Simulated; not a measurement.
# RbAl4H5: one candidate of a structure search

Where does this trial cell of RbAl4H5 go when cell and atoms are let free?

Method: DFT PBE, scalar-relativistic, plane waves, PAW.

## Step 1: The structure to begin with

It takes space group I4/mmm (No. 139, tetragonal). Conventional cell: a = 6.514 Å, b = 6.514 Å, c = 6.537 Å, α = 90.00°, β = 90.00°, γ = 90.00°. Rb (site symmetry 4/mmm) has 8 Al at 2.82 Å as nearest neighbours. Al (site symmetry 2/m) is surrounded by 4 H at 2.36 Å. H (site symmetry m2m) has 1 H at 1.11 Å as nearest neighbours. H (site symmetry 4/mmm) is surrounded by 4 H at 1.11 Å.

Coordinates:

```cif
data_structure
_symmetry_space_group_name_H-M 'I4/mmm'
_symmetry_Int_Tables_number 139
_cell_length_a 6.5141
_cell_length_b 6.5141
_cell_length_c 6.5371
_cell_angle_alpha 90.000
_cell_angle_beta 90.000
_cell_angle_gamma 90.000
_cell_volume 277.40
loop_
_atom_site_label
_atom_site_type_symbol
_atom_site_symmetry_multiplicity
_atom_site_Wyckoff_symbol
_atom_site_fract_x
_atom_site_fract_y
_atom_site_fract_z
_atom_site_occupancy
Rb1 Rb 2 a 0.00000 0.00000 0.00000 1
Al1 Al 8 f 0.25000 0.25000 0.25000 1
H1 H 8 j 0.17087 0.00000 0.50000 1
H2 H 2 b 0.00000 0.00000 0.50000 1
```

Recipe of the guess: random cell by space group and Wyckoff sites (I4/mmm, No. 139). Its size is a rough estimate.

## Step 2: The guess as it stands, on a coarse mesh

input.yaml reads:

```yaml
crystal:
  lattice:
    - [-3.25707388, 3.25707388, 3.26855175]
    - [3.25707388, -3.25707388, 3.26855175]
    - [3.25707388, 3.25707388, -3.26855175]
  atoms:
    - { symbol: Rb, position: [0.0, 0.0, 0.0] }
    - { symbol: Al, position: [0.5, 0.5, 0.5] }
    - { symbol: Al, position: [0.0, 0.0, 0.5] }
    - { symbol: Al, position: [0.5, 0.0, 0.0] }
    - { symbol: Al, position: [0.0, 0.5, 0.0] }
    - { symbol: H, position: [0.5, 0.67086569, 0.17086569] }
    - { symbol: H, position: [0.5, 0.32913431, 0.82913431] }
    - { symbol: H, position: [0.67086569, 0.5, 0.17086569] }
    - { symbol: H, position: [0.32913431, 0.5, 0.82913431] }
    - { symbol: H, position: [0.5, 0.5, 0.0] }
basis:
  ecutwfc: 420
kpoints:
  mp_grid: { grid: [4, 4, 4] }
hamiltonian:
  xc: pbe
scf:
  occupations: { method: gaussian, width: 0.1 }
  lower_state_search: "off"
output:
  forces: true
  stress: true
  eigenvalues: true
```

Command:

```bash
> dft run input.yaml --threads 1 --pin off --max-ram 2048MiB --backend cpu --events-out ev --progress --plain --runs-dir out
```

Standard output (excerpt; [...] marks lines left out):

```text
[...]
SCF converged after 7 iterations
Free energy (F): -5485.042217 eV
[...]
E sigma→0 (E₀):  -5485.032784 eV
Entropy (-TS):   -0.018866 eV (-1.887 meV/atom)
Fermi energy:    5.282444 eV
[...]
--- Forces (eV/Å), atoms counted from 1 ---
  atom   1  Rb    -0.00000000     0.00000000     0.00000000
  atom   2  Al    -0.00000000    -0.00000000     0.00000000
  atom   3  Al    -0.00000000    -0.00000000    -0.00000000
  atom   4  Al     0.00000000     0.00000000    -0.00000000
  atom   5  Al    -0.00000000    -0.00000000     0.00000000
  atom   6  H      0.89123432     0.00000000     0.00000000
  atom   7  H     -0.89123432     0.00000000    -0.00000000
  atom   8  H     -0.00000000     0.89123432     0.00000000
[...]
--- Stress (GPa, compression-positive) ---
        9.752894      -0.000000       0.000000
       -0.000000       9.752894      -0.000000
        0.000000      -0.000000       4.451593
  P = ⅓ Tr σ = 7.9858 GPa (79.858 kbar)
--- Band table (eV; the first three rows and the last of 13) ---
  k-point 0: bands = ["-22.5676", "-7.2434", "-7.1681", "-7.1681", "-6.2768", "-0.1951", "0.4096", "0.4096", "1.9712", "2.0087", "2.0087", "4.6062", "5.0331", "5.1986", "6.0043", "6.0043", "7.7797", "7.8431", "9.6008", "9.6008", "10.1541", "10.4555", "11.3480"]
[...]
```

It took 3 s on 1 thread of Arm Neoverse V1, shared host; peak memory 0.35 GiB.

The probe gives pressure 8.0 GPa, largest force 0.89 eV/Å, gap on this mesh none (metal). A cheap, loose relaxation comes first.

## Step 3: Rough relaxation on the coarse mesh

input.yaml, as its differences from that of step 2:

```diff
@@ -29 +29,6 @@
   eigenvalues: true
+relax:
+  adjacent_minimum: "off"
+  f_tol: 0.04
+  max_steps: 70
+  cell: { stress_tol: 0.4 }
```

Command:

```bash
> dft run input.yaml --threads 1 --pin off --max-ram 2048MiB --backend cpu --events-out ev --progress --plain --runs-dir out
```

Standard output:

```text
Warning: RAYON_NUM_THREADS=1 ignored (pool sized by the plan → 1); use --threads N
Engine: dft, aarch64-unknown-linux-gnu
Pseudopotentials: kind: paw
Pseudopotential: Rb, paw, valence charge 9, recommended cutoff 420 eV (normal), Rb.paw
Pseudopotential: Al, paw, valence charge 3, recommended cutoff 420 eV (normal), Al.paw
Pseudopotential: H, paw, valence charge 1, recommended cutoff 420 eV (normal), H.paw
Functional definition: PBE
  parameter kappa = 0.804
  parameter beta = 0.06672455060314922
  exchange = pbe_x(kappa = kappa, mu = beta*pi^2/3)
  correlation = pbe_c(beta = beta)
Crystal: 10 atoms, lattice volume = 138.698 Å³
Basis set: ecut = 420 eV, 2731 PW (Γ), exchange–correlation on 80×80×80 points (8 copies of the dense FFT grid, shifted against one another)
Bands: 23, of which v1, the nominal top of the filled ones, is band 13 counted from 1 (12 counted from 0)
Symmetry: 16 space group operations
Space group: I4/mmm (ITA 139), of the structure as read, at distance tolerance 5.2e-5 Å
k-points: 13 of 64
Non-local potential: Rb, projectors of the file, l = 0: 3, l = 1: 2, l = 2: 2
Non-local potential: Al, projectors of the file, l = 0: 2, l = 1: 2, l = 2: 1
Non-local potential: H, projectors of the file, l = 0: 2, l = 1: 1
PAW form: soft (Blöchl's): semilocal exchange-correlation on the pseudo side does not see the compensation charge
PAW one-centre angular grid: Rb, 110 points (default); XC on 64 Gauss nodes
PAW one-centre angular grid: Al, 110 points (default); XC on 64 Gauss nodes
PAW one-centre angular grid: H, 110 points (default); XC on 64 Gauss nodes
Initial density: superposition of atomic densities (neutral atoms: chi_scale 0, normalization atom), corrected by the library's trained network
Initial wavefunctions: pseudopotential atomic-orbital guess
Functional: x = pbe(κ = 0.804, μ = 0.2195149727645171), c = pbe(β = 0.06672455060314922)
SCF iter   1: F=—  HF=-5485.059806 eV  |F-HF|=—  |Δ(HF+E_count)|=         —  Δρ=5.19e-3  dr2=1.09e-1  ethr=1.77e-3  ⟨swp⟩=7.1  Hψ=1862  notcnv=0  defer=3
preconditioner: auto → Kerker (q_TF=auto, 2.064 Å⁻¹)  [metal: Δε(μ)=0.025 eV  Ē_g=8.968 eV  σ=0.100 eV  W_gap=0.14  n_scr=18 (ndim 8)  ℏωp=15.4 eV  f_vac=0.000  D(μ)=3.37/eV (n_scr^D=18)]
SCF iter   2: F=—  HF=-5485.045836 eV  |F-HF|=—  |Δ(HF+E_count)|=   1.40e-2  Δρ=2.87e-3  dr2=2.85e-2  ethr=4.19e-4  ⟨swp⟩=1.0  Hψ=403  notcnv=0  defer=6
SCF iter   3: F=—  HF=-5485.042100 eV  |F-HF|=—  |Δ(HF+E_count)|=   3.74e-3  Δρ=7.40e-4  dr2=1.50e-3  ethr=1.10e-4  ⟨swp⟩=2.4  Hψ=331  notcnv=0  defer=6
SCF iter   4: F=—  HF=-5485.042162 eV  |F-HF|=—  |Δ(HF+E_count)|=   6.14e-5  Δρ=1.41e-4  dr2=3.07e-5  ethr=5.78e-6  ⟨swp⟩=2.2  Hψ=333  notcnv=0  defer=6
SCF iter   5: F=—  HF=-5485.042214 eV  |F-HF|=—  |Δ(HF+E_count)|=   5.26e-5  Δρ=3.37e-5  dr2=2.07e-6  ethr=1.18e-7  ⟨swp⟩=2.1  Hψ=366  notcnv=0  defer=6
SCF iter   6: F=—  HF=-5485.042217 eV  |F-HF|=—  |Δ(HF+E_count)|=   2.27e-6  Δρ=7.41e-6  dr2=1.63e-7  ethr=7.96e-9  ⟨swp⟩=2.2  Hψ=393  notcnv=0  defer=6
SCF iter   7: F=-5485.042217 eV  HF=-5485.042217 eV  |F-HF|=1.33e-9  |Δ(HF+E_count)|=   1.18e-7  Δρ=2.08e-6  dr2=1.30e-8  ethr=3.85e-10  ⟨swp⟩=11.2  Hψ=1653  notcnv=0
SCF 1 converged in 7 iterations: F = -5485.042217 eV  dr2 = 1.30e-8
relax step   1: F+E_penalty+E_count = -5485.04221677 eV  Δ(F+E_penalty+E_count) = +0.000e0 eV  max|allowed force component| = 8.912e-1 eV/Å  Δτ_max = 0.0000 Å  P = +7.986 GPa  Ω = 138.698 Å³  (7 SCF iters, dr2 threshold 1.00e-7 eV, accepted)
Crystal: 10 atoms, lattice volume = 155.584 Å³
Basis set: ecut = 420 eV, 3031 PW (Γ), exchange–correlation on 80×80×80 points (8 copies of the dense FFT grid, shifted against one another)
Initial density: handed on by an earlier stage of this run
Initial wavefunctions: those handed on with the density
iter 1 solved again at ethr=3.01e-4 eV; its pass at ethr=3.10e-3 eV (dr2=7.81e-2 eV) is discarded
SCF iter   1: F=—  HF=-5485.918986 eV  |F-HF|=—  |Δ(HF+E_count)|=         —  Δρ=7.34e-3  dr2=7.89e-2  ethr=3.01e-4  ⟨swp⟩=1.2  Hψ=1887  notcnv=0
preconditioner: auto → Kerker (q_TF=auto, 2.025 Å⁻¹)  [metal: Δε(μ)=0.054 eV  Ē_g=8.518 eV  σ=0.100 eV  W_gap=0.28  n_scr=18 (ndim 8)  ℏωp=14.6 eV  f_vac=0.000  D(μ)=4.33/eV (n_scr^D=18)]
SCF iter   2: F=—  HF=-5485.904795 eV  |F-HF|=—  |Δ(HF+E_count)|=   1.42e-2  Δρ=3.68e-3  dr2=2.16e-2  ethr=3.01e-4  ⟨swp⟩=1.2  Hψ=302  notcnv=0
SCF iter   3: F=—  HF=-5485.900856 eV  |F-HF|=—  |Δ(HF+E_count)|=   3.94e-3  Δρ=5.51e-4  dr2=6.60e-4  ethr=8.32e-5  ⟨swp⟩=2.6  Hψ=434  notcnv=0
SCF iter   4: F=—  HF=-5485.901037 eV  |F-HF|=—  |Δ(HF+E_count)|=   1.82e-4  Δρ=1.36e-4  dr2=2.93e-5  ethr=2.54e-6  ⟨swp⟩=2.5  Hψ=438  notcnv=0
SCF iter   5: F=—  HF=-5485.901049 eV  |F-HF|=—  |Δ(HF+E_count)|=   1.19e-5  Δρ=3.54e-5  dr2=2.81e-6  ethr=1.13e-7  ⟨swp⟩=2.2  Hψ=404  notcnv=0
SCF iter   6: F=-5485.901052 eV  HF=-5485.901052 eV  |F-HF|=5.15e-8  |Δ(HF+E_count)|=   2.84e-6  Δρ=8.73e-6  dr2=1.75e-7  ethr=3.85e-9  ⟨swp⟩=7.2  Hψ=1495  notcnv=0
SCF 2 converged in 6 iterations: F = -5485.901052 eV  dr2 = 1.75e-7
relax step   2: F+E_penalty+E_count = -5485.90105209 eV  Δ(F+E_penalty+E_count) = -8.588e-1 eV  max|allowed force component| = 2.946e-1 eV/Å  Δτ_max = 0.1047 Å  P = +2.708 GPa  Ω = 155.584 Å³  energy of the carried Pulay correction = -8.211e-3 eV  (6 SCF iters, dr2 threshold 1.00e-6 eV, accepted)
Crystal: 10 atoms, lattice volume = 165.159 Å³
Basis set: ecut = 420 eV, 3199 PW (Γ), exchange–correlation on 80×80×80 points (8 copies of the dense FFT grid, shifted against one another)
iter 1 solved again at ethr=3.50e-4 eV; its pass at ethr=3.10e-3 eV (dr2=9.10e-2 eV) is discarded
SCF iter   1: F=—  HF=-5486.456451 eV  |F-HF|=—  |Δ(HF+E_count)|=         —  Δρ=5.90e-3  dr2=8.99e-2  ethr=3.50e-4  ⟨swp⟩=1.3  Hψ=2126  notcnv=0
preconditioner: auto → Kerker (q_TF=auto, 2.005 Å⁻¹)  [metal: Δε(μ)=0.066 eV  Ē_g=8.281 eV  σ=0.100 eV  W_gap=0.33  n_scr=18 (ndim 8)  ℏωp=14.2 eV  f_vac=0.000  D(μ)=2.62/eV (n_scr^D=12)]
SCF iter   2: F=—  HF=-5486.441294 eV  |F-HF|=—  |Δ(HF+E_count)|=   1.52e-2  Δρ=3.17e-3  dr2=2.96e-2  ethr=3.46e-4  ⟨swp⟩=1.0  Hψ=299  notcnv=0
SCF iter   3: F=—  HF=-5486.434777 eV  |F-HF|=—  |Δ(HF+E_count)|=   6.52e-3  Δρ=4.85e-4  dr2=6.33e-4  ethr=1.14e-4  ⟨swp⟩=2.0  Hψ=430  notcnv=0
SCF iter   4: F=—  HF=-5486.434885 eV  |F-HF|=—  |Δ(HF+E_count)|=   1.08e-4  Δρ=1.17e-4  dr2=3.65e-5  ethr=2.43e-6  ⟨swp⟩=2.2  Hψ=449  notcnv=0
SCF iter   5: F=—  HF=-5486.434914 eV  |F-HF|=—  |Δ(HF+E_count)|=   2.89e-5  Δρ=2.76e-5  dr2=2.69e-6  ethr=1.40e-7  ⟨swp⟩=2.0  Hψ=397  notcnv=0
SCF iter   6: F=-5486.434916 eV  HF=-5486.434916 eV  |F-HF|=9.62e-8  |Δ(HF+E_count)|=   2.44e-6  Δρ=8.87e-6  dr2=3.24e-7  ethr=3.85e-9  ⟨swp⟩=7.5  Hψ=1436  notcnv=0
SCF 3 converged in 6 iterations: F = -5486.434916 eV  dr2 = 3.24e-7
relax step   3: F+E_penalty+E_count = -5486.43491644 eV  Δ(F+E_penalty+E_count) = -5.339e-1 eV  max|allowed force component| = 1.122e-1 eV/Å  Δτ_max = 0.0365 Å  P = +0.865 GPa  Ω = 165.159 Å³  energy of the carried Pulay correction = -1.246e-2 eV  (6 SCF iters, dr2 threshold 1.00e-6 eV, accepted)
[... from here on, the SCF cycles and remarks between the steps are left out ...]
relax step   4: F+E_penalty+E_count = -5487.08709497 eV  Δ(F+E_penalty+E_count) = -6.522e-1 eV  max|allowed force component| = 1.097e-1 eV/Å  Δτ_max = 0.0091 Å  P = +0.216 GPa  Ω = 168.017 Å³  energy of the carried Pulay correction = -1.368e-2 eV  (6 SCF iters, dr2 threshold 1.00e-6 eV, accepted)
relax step   5: F+E_penalty+E_count = -5487.68719463 eV  Δ(F+E_penalty+E_count) = -6.001e-1 eV  max|allowed force component| = 9.315e-2 eV/Å  Δτ_max = 0.0105 Å  P = +0.068 GPa  Ω = 168.316 Å³  energy of the carried Pulay correction = -1.381e-2 eV  (6 SCF iters, dr2 threshold 1.00e-6 eV, accepted)
relax step   6: F+E_penalty+E_count = -5488.09012242 eV  Δ(F+E_penalty+E_count) = -4.029e-1 eV  max|allowed force component| = 5.839e-2 eV/Å  Δτ_max = 0.0162 Å  P = +0.336 GPa  Ω = 165.288 Å³  energy of the carried Pulay correction = -1.252e-2 eV  (6 SCF iters, dr2 threshold 1.00e-6 eV, accepted)
relax step   7: F+E_penalty+E_count = -5488.35830839 eV  Δ(F+E_penalty+E_count) = -2.682e-1 eV  max|allowed force component| = 4.779e-2 eV/Å  Δτ_max = 0.0174 Å  P = +0.998 GPa  Ω = 162.600 Å³  energy of the carried Pulay correction = -1.135e-2 eV  (7 SCF iters, dr2 threshold 1.00e-6 eV, accepted)
relax step   8: F+E_penalty+E_count = -5488.32257998 eV  Δ(F+E_penalty+E_count) = +3.573e-2 eV  max|allowed force component| = 6.725e-2 eV/Å  Δτ_max = 0.0067 Å  P = +1.945 GPa  Ω = 166.177 Å³  energy of the carried Pulay correction = -1.290e-2 eV  (7 SCF iters, dr2 threshold 1.00e-6 eV, rejected (line search))
relax step   9: F+E_penalty+E_count = -5488.39849561 eV  Δ(F+E_penalty+E_count) = -4.019e-2 eV  max|allowed force component| = 3.604e-2 eV/Å  Δτ_max = 0.0069 Å  P = +0.377 GPa  Ω = 167.012 Å³  energy of the carried Pulay correction = -1.326e-2 eV  (8 SCF iters, accepted)
relax step  10: F+E_penalty+E_count = -5488.41198585 eV  Δ(F+E_penalty+E_count) = -1.349e-2 eV  max|allowed force component| = 1.794e-2 eV/Å  Δτ_max = 0.0252 Å  P = +0.136 GPa  Ω = 169.342 Å³  energy of the carried Pulay correction = -1.424e-2 eV  (6 SCF iters, dr2 threshold 1.00e-6 eV, accepted)
relax step  11: F+E_penalty+E_count = -5488.54094491 eV  Δ(F+E_penalty+E_count) = -1.290e-1 eV  max|allowed force component| = 1.502e-2 eV/Å  Δτ_max = 0.0000 Å  P = +0.559 GPa  Ω = 169.342 Å³  stress off target by 9.81e-1 GPa  SCF on the basis re-selected at this cell (its energy is not comparable with the rows above)  (7 SCF iters)
relax step  12: F+E_penalty+E_count = -5488.56002115 eV  Δ(F+E_penalty+E_count) = -1.908e-2 eV  max|allowed force component| = 1.007e-2 eV/Å  Δτ_max = 0.0148 Å  P = +0.110 GPa  Ω = 174.598 Å³  energy of the carried Pulay correction = -2.359e-3 eV  (6 SCF iters, dr2 threshold 1.00e-6 eV, accepted)
iter 1 solved again at ethr=3.12e-7 eV; its pass at ethr=3.10e-3 eV (dr2=8.11e-5 eV) is discarded
SCF iter   1: F=—  HF=-5488.561760 eV  |F-HF|=—  |Δ(HF+E_count)|=         —  Δρ=1.12e-4  dr2=1.63e-6  ethr=3.12e-7  ⟨swp⟩=3.4  Hψ=2666  notcnv=0
preconditioner: auto → LDOS  [metal: Δε(μ)=0.031 eV  Ē_g=8.333 eV  σ=0.100 eV  W_gap=0.17  n_scr=16 (ndim 8)  ℏωp=13.8 eV  f_vac=0.016  D(μ)=7.07/eV (n_scr^D=62)  β→1.0]
SCF iter   2: F=—  HF=-5488.562401 eV  |F-HF|=—  |Δ(HF+E_count)|=   6.42e-4  Δρ=8.20e-6  dr2=1.57e-7  ethr=6.26e-9  ⟨swp⟩=2.0  Hψ=467  notcnv=0
SCF iter   3: F=—  HF=-5488.562401 eV  |F-HF|=—  |Δ(HF+E_count)|=   4.74e-8  Δρ=4.39e-6  dr2=4.92e-8  ethr=6.04e-10  ⟨swp⟩=2.8  Hψ=499  notcnv=0
SCF iter   4: F=—  HF=-5488.562401 eV  |F-HF|=—  |Δ(HF+E_count)|=   7.98e-9  Δρ=2.36e-6  dr2=1.28e-8  ethr=1.89e-10  ⟨swp⟩=2.7  Hψ=481  notcnv=0
SCF iter   5: F=-5488.562401 eV  HF=-5488.562401 eV  |F-HF|=7.13e-10  |Δ(HF+E_count)|=  7.23e-10  Δρ=6.87e-7  dr2=1.26e-9  ethr=2.46e-11  ⟨swp⟩=6.5  Hψ=1344  notcnv=0
SCF 13 converged in 5 iterations: F = -5488.562401 eV  dr2 = 1.26e-9
relax step  13: F+E_penalty+E_count = -5488.56240140 eV  Δ(F+E_penalty+E_count) = -2.380e-3 eV  max|allowed force component| = 9.886e-3 eV/Å  Δτ_max = 0.0000 Å  P = +0.108 GPa  Ω = 174.598 Å³  stress off target by 1.38e-1 GPa  SCF on the basis re-selected at this cell (its energy is not comparable with the rows above)  (5 SCF iters)
basis re-selected at this cell: Δ(F+E_penalty+E_count) = -2.380e-3 eV, ΔP = -0.001 GPa vs the last step (what re-selecting the basis moved, of the pressure what is left beyond the Pulay correction that the steps carried, after the strain that the cell walked since its last selection, with what the two solves' SCF thresholds leave and, on support functions, any second-order correction that the steps lacked; it is no measure of the basis error at this ecutwfc). This SCF's stress stands 1.38e-1 GPa from its target on what of the cell is left free (relax.cell.stress_tol is 4.00e-1 GPa) and its largest allowed force component is 9.89e-3 eV/Å (relax.f_tol is 4.00e-2 eV/Å): within both
SCF converged after 5 iterations
Free energy (F): -5488.562401 eV
Harris-Foulkes:  -5488.562401 eV  (|F-HF|=7.13e-10)
Internal energy: -5488.527030 eV  (E = F + TS)
E sigma→0 (E₀):  -5488.544716 eV
Entropy (-TS):   -0.035371 eV (-3.537 meV/atom)
Fermi energy:    3.806802 eV
--- Per-component energies (eV) ---
  E_band       = -100.743837
  E_kinetic    = 332.466359
  E_local      = -811.696214  (includes V_loc(G=0)·N_el)
  E_nonlocal   = 225.061597
  E_hartree    = 252.736817
  E_xc         = -324.959941
  E_vxc        = -298.237497  (∫ρ·V_xc dr)
  E_paw        = -4488.963783  (= ΣΔE_a)
  E_vpaw       = -53.806967  (= ΣTr[D̂ρ^β])
  E_aug_tail   = -0.004812  (compensation charges beyond the density's cutoff)
  E_ewald      = -673.167053
  E_smearing   = -0.035371  (= −TS)
  E_closure    = -0.000000  (closes the sum)
  Σ components = -5488.562401   (vs F -5488.562401, Δ=0.00e0)
--- Forces (eV/Å), atoms counted from 1 ---
  atom   1  Rb     0.00000000     0.00000000     0.00000000
  atom   2  Al    -0.00000000     0.00000000    -0.00000000
  atom   3  Al     0.00000000     0.00000000    -0.00000000
  atom   4  Al     0.00000000    -0.00000000     0.00000000
  atom   5  Al     0.00000000     0.00000000    -0.00000000
  atom   6  H      0.00988572    -0.00000000     0.00000000
  atom   7  H     -0.00988572     0.00000000     0.00000000
  atom   8  H      0.00000000     0.00988572    -0.00000000
  atom   9  H      0.00000000    -0.00988572     0.00000000
  atom  10  H      0.00000000     0.00000000    -0.00000000
  max |Σ_I F_I| component: 1.73e-18 eV/Å
--- Stress (GPa, compression-positive) ---
        0.137864       0.000000      -0.000000
        0.000000       0.137864      -0.000000
        0.000000      -0.000000       0.049681
  P = ⅓ Tr σ = 0.1085 GPa (1.085 kbar)
--- Band table (eV; the first three rows and the last of 13) ---
  k-point 0: bands = ["-23.6400", "-8.0915", "-8.0915", "-7.8879", "-5.0589", "-2.4731", "-1.0415", "-1.0415", "-0.5860", "1.5399", "2.3202", "2.3202", "2.5399", "2.5399", "4.5875", "4.5875", "5.4108", "5.8718", "6.0024", "6.3012", "7.0390", "8.4332", "8.4332"]
  k-point 1: bands = ["-23.6397", "-8.1428", "-8.0897", "-7.8912", "-4.8174", "-2.9183", "-1.3076", "-0.9421", "0.5246", "0.9711", "1.9944", "2.4536", "2.6040", "2.7147", "3.8264", "4.9100", "5.4092", "5.8330", "6.3731", "6.9218", "7.1165", "7.7894", "8.0238"]
  k-point 2: bands = ["-23.6395", "-8.1908", "-8.0879", "-7.8945", "-4.4862", "-3.3835", "-1.3291", "-0.8081", "0.5493", "1.5848", "1.7555", "2.3764", "2.6927", "2.9250", "3.4176", "4.2435", "5.4918", "5.5900", "6.8958", "6.9732", "7.3964", "7.6213", "7.9199"]
  k-point 12: bands = ["-23.6391", "-8.1843", "-8.1843", "-7.9012", "-3.5209", "-3.2488", "-3.2488", "-0.4933", "1.3056", "2.0366", "2.2010", "2.2961", "2.2961", "3.2711", "3.9338", "4.0030", "5.2348", "5.2348", "5.3338", "5.8938", "8.4478", "8.4478", "8.7950"]
--- Relaxed structure (11 steps of the walk, 10 accepted, 2 SCFs on fresh bases) ---
  F+E_penalty+E_count = -5488.56240140 eV   max|allowed force component| = 9.886e-3 eV/Å   (the final SCF, on the basis selected at the relaxed cell)
  cell:  # Å, volume = 174.5977 Å³
    - [-4.125154118042529, 4.125154118042528, 2.5650635993476545]
    - [4.125154118042529, -4.125154118042528, 2.5650635993476545]
    - [4.125154118042529, 4.125154118042528, -2.5650635993476545]
  atoms:
    - { symbol: Rb, position: [-5.3260181988161414e-20, -5.592319108756771e-19, -6.124920928638375e-19] }
    - { symbol: Al, position: [0.49999999999999994, 0.5, 0.5] }
    - { symbol: Al, position: [0.0, 2.7755575615628914e-17, 0.5] }
    - { symbol: Al, position: [0.49999999999999994, -2.7755575615628914e-17, -2.7755575615628914e-17] }
    - { symbol: Al, position: [0.0, 0.5, 2.7755575615628914e-17] }
    - { symbol: H, position: [0.5, 0.7079317637375557, 0.2079317637375557] }
    - { symbol: H, position: [0.4999999999999999, 0.2920682362624442, 0.7920682362624443] }
    - { symbol: H, position: [0.7079317637375556, 0.5, 0.20793176373755565] }
    - { symbol: H, position: [0.2920682362624442, 0.49999999999999994, 0.7920682362624443] }
    - { symbol: H, position: [0.49999999999999994, 0.49999999999999994, -6.124920928638346e-19] }
```

It took 43 s on 1 thread of Arm Neoverse V1, shared host; peak memory 0.41 GiB.

Step by step:

```csv
step,energy from step 1 (eV/cell),largest force component (eV/Å),pressure (GPa),volume (Å³)
1,0.0000,0.8912,7.99,138.70
2,-0.8588,0.2946,2.71,155.58
3,-1.3927,0.1122,0.87,165.16
4,-2.0449,0.1097,0.22,168.02
5,-2.6450,0.0931,0.07,168.32
6,-3.0479,0.0584,0.34,165.29
7,-3.3161,0.0478,1.00,162.60
8,-3.2804,0.0672,1.94,166.18
9,-3.3563,0.0360,0.38,167.01
10,-3.3698,0.0179,0.14,169.34
11,-3.4987,0.0150,0.56,169.34
12,-3.5178,0.0101,0.11,174.60
13,-3.5202,0.0099,0.11,174.60
```

Step 1 is the start. Steps 11, 13 each repeat the geometry before them on a plane-wave basis chosen anew, so the energy can jump there without any move. Step 8 was tried and not accepted.

Lengths and angles in the start's conventional setting:

|  | before | after | change |
| --- | --- | --- | --- |
| a (Å) | 6.514 | 8.250 | +26.7 % |
| b (Å) | 6.514 | 8.250 | +26.7 % |
| c (Å) | 6.537 | 5.130 | -21.5 % |
| volume (Å³/atom) | 13.87 | 17.46 | +25.9 % |
| shortest distance (Å) | 1.113 | 1.716 | +54.1 % |
| space group (0.01 Å) | I4/mmm | I4/mmm | same |

Forces and stress were held to the start's 16 operations: a distortion of lower symmetry was not tested.

(Part 1 of 2 ends here.)
